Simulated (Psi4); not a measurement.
# MP3/def2-TZVPPD (core potential) run of AgI (SMILES [Ag][I])

Aim: the energy change on altering one bond length of AgI at MP3/def2-TZVPPD (core potential), from 2 runs. 

The calculation is run with Psi4 1.11.

1 further run of the same task is left out (set aside as unsound or not needed).

### 1 The structure to begin with

AgI has 2 atoms, charge 0, and is taken as a singlet. As SMILES, `[Ag][I]`. The bond length is the measured one.

Bond lengths: Ag1–I2 2.545 Å.

### 2 A single-point energy at MP3/def2-TZVPPD (core potential)

Contents of agi.inp:

```
memory 1600 mb

molecule {
  Ag
  I 1 r2

  r2 = 2.544621
  units angstrom
  symmetry c1
}

set {
  basis def2-TZVPPD
  puream true
  e_convergence 1e-09
  d_convergence 1e-08
  scf_type pk
  num_frozen_docc 4
  mp_type conv
}

energy_value, wavefunction = energy("mp3", return_wfn=True)
```

Command:

```sh
$ psi4 agi.inp agi.out -n 1
```

agi.out:

```text
[...]
    !!!  WARNING: ECP capability is in beta. Please check occupations closely.  !!!
[...]
  Running in c1 symmetry.
[...]
  Nuclear repulsion =   98.780594465050001
[...]
  Multiplicity = 1
[...]
  Nalpha       = 22
  Nbeta        = 22
[...]
    Number of basis functions: 115
[...]
   @RHF iter   1:  -442.41005820565977   -2.42942e+00   8.04088e-03 DIIS/ADIIS
[...]
   @RHF iter  13:  -442.83919000432940   -1.46088e-11   6.52605e-09 DIIS
[...]
    Orbital Energies [Eh]
    ---------------------
    Doubly Occupied:
       1A     -7.679110     2A     -5.530073     3A     -5.525906
       4A     -5.525906     5A     -4.385740     6A     -2.842811
       7A     -2.839194     8A     -2.839194     9A     -2.224896
      10A     -2.222797    11A     -2.222797    12A     -2.218312
      13A     -2.218312    14A     -0.833466    15A     -0.570385
      16A     -0.570332    17A     -0.570332    18A     -0.563054
      19A     -0.563054    20A     -0.355245    21A     -0.328058
      22A     -0.328058
[...]
  @RHF Final Energy:  -442.83919000432940
   => Energetics <=
    Nuclear Repulsion Energy =             98.7805944650500010
    One-Electron Energy =                -977.3255014187398046
    Two-Electron Energy =                 435.7057169493604647
    Total Energy =                       -442.8391900043293958
[...]
 Multipole Moments:
 ------------------------------------------------------------------------------------
     Multipole            Electronic (a.u.)      Nuclear  (a.u.)        Total (a.u.)
 ------------------------------------------------------------------------------------
 L = 1.  Multiply by 2.5417464519 to convert [e a0] to [Debye]
 Dipole X            :          0.0000000            0.0000000            0.0000000
 Dipole Y            :          0.0000000            0.0000000            0.0000000
 Dipole Z            :         -8.0200474            5.3769451           -2.6431024
 Magnitude           :                                                    2.6431024
[...]
	SCS-MP2 Total Energy (a.u.)        :  -443.87763484688168
	SOS-MP2 Total Energy (a.u.)        :  -443.81765232955036
[...]
	SOS-PI-MP2 Total Energy (a.u.)     :  -443.89291866225966
[...]
	MP2 Total Energy (a.u.)            :  -443.99759988154443
[...]
	SCS-MP3 Total Energy (a.u.)        :  -443.85776009190641
[...]
	MP3 Total Energy (a.u.)            :  -443.91810086164344
[...]
```

Wall time 20 s (1 thread of Intel Xeon 6975P-C (Granite Rapids), shared host); peak memory 1.4 GiB.

### 3 The distorted shape at the same level

Contents of input.dat:

```
memory 1600 MB

molecule {
  0 1
  Ag     0.000000     0.000000    -3.053579
  I      0.000000     0.000000     2.544621
  units angstrom
  symmetry c1
  no_reorient
  no_com
}

set basis def2-TZVPPD
set puream true
set e_convergence 1e-09
set d_convergence 1e-08
set scf_type pk
set num_frozen_docc 4
set mp_type conv

energy("mp3")
```

Command:

```sh
$ psi4 input.dat output.dat -n 1
```

output.dat:

```text
[...]
    !!!  WARNING: ECP capability is in beta. Please check occupations closely.  !!!
[...]
  Running in c1 symmetry.
[...]
  Nuclear repulsion =   44.899999119047195
[...]
  Multiplicity = 1
[...]
  Nalpha       = 22
  Nbeta        = 22
[...]
    Number of basis functions: 115
[...]
   @RHF iter   1:  -442.33657909629994   -2.75906e+00   7.48366e-03 ADIIS/DIIS
[...]
   @RHF iter  17:  -442.72830566691516   -7.34417e-11   4.15695e-09 DIIS
[...]
    Orbital Energies [Eh]
    ---------------------
    Doubly Occupied:
       1A     -7.591682     2A     -5.441694     3A     -5.438805
       4A     -5.438805     5A     -4.500302     6A     -2.957668
       7A     -2.957668     8A     -2.957256     9A     -2.135756
      10A     -2.134706    11A     -2.134706    12A     -2.131563
      13A     -2.131563    14A     -0.729497    15A     -0.682344
      16A     -0.682344    17A     -0.681712    18A     -0.681712
      19A     -0.681473    20A     -0.246505    21A     -0.246505
      22A     -0.235539
[...]
  @RHF Final Energy:  -442.72830566691516
   => Energetics <=
    Nuclear Repulsion Energy =             44.8999991190471945
    One-Electron Energy =                -869.6169979734645494
    Two-Electron Energy =                 381.9886931875022356
    Total Energy =                       -442.7283056669151620
[...]
 Multipole Moments:
 ------------------------------------------------------------------------------------
     Multipole            Electronic (a.u.)      Nuclear  (a.u.)        Total (a.u.)
 ------------------------------------------------------------------------------------
 L = 1.  Multiply by 2.5417464519 to convert [e a0] to [Debye]
 Dipole X            :         -0.0000002            0.0000000           -0.0000002
 Dipole Y            :         -0.0000003            0.0000000           -0.0000003
 Dipole Z            :        -19.1162404           10.5777873           -8.5384531
 Magnitude           :                                                    8.5384531
[...]
	SCS-MP2 Total Energy (a.u.)        :  -443.74366730336607
	SOS-MP2 Total Energy (a.u.)        :  -443.68740983830099
[...]
	SOS-PI-MP2 Total Energy (a.u.)     :  -443.76118708225374
[...]
	MP2 Total Energy (a.u.)            :  -443.85618223349627
[...]
	SCS-MP3 Total Energy (a.u.)        :  -443.72643360790676
[...]
	MP3 Total Energy (a.u.)            :  -443.78724745165903
[...]
```

Run time: 20 s. Hardware: 1 thread of Intel Xeon 6975P-C (Granite Rapids), shared host; peak memory 1.4 GiB.

### 4 Results

At MP3/def2-TZVPPD (core potential), 4 core orbitals frozen:

```
                                                          quantity          value
                                         first shape: total energy  -443.91810 Eh
                  first shape: HOMO energy (Hartree–Fock orbitals)       -8.93 eV
                  first shape: LUMO energy (Hartree–Fock orbitals)       -0.49 eV
                first shape: HOMO–LUMO gap (Hartree–Fock orbitals)        8.44 eV
          first shape: correlation energy (4 core orbitals frozen)    -1078.9 mEh
                                     distorted shape: total energy  -443.78725 Eh
              distorted shape: HOMO energy (Hartree–Fock orbitals)       -6.41 eV
              distorted shape: LUMO energy (Hartree–Fock orbitals)       -3.28 eV
            distorted shape: HOMO–LUMO gap (Hartree–Fock orbitals)        3.13 eV
      distorted shape: correlation energy (4 core orbitals frozen)    -1058.9 mEh
energy change with the Ag1–I2 bond stretched from 2.545 to 5.598 Å       3.561 eV
```

One bond (distorted shape) is far stretched, which a spin-restricted single reference describes badly; perturbation theory on it can break down and give far too much correlation. With the Ag1–I2 bond stretched from 2.545 to 5.598 Å the energy rises by 3.56 eV (344 kJ/mol). The first shape isn't relaxed at this level, so the change isn't measured from a minimum. A restricted reference can't describe the breaking bond well at this length.
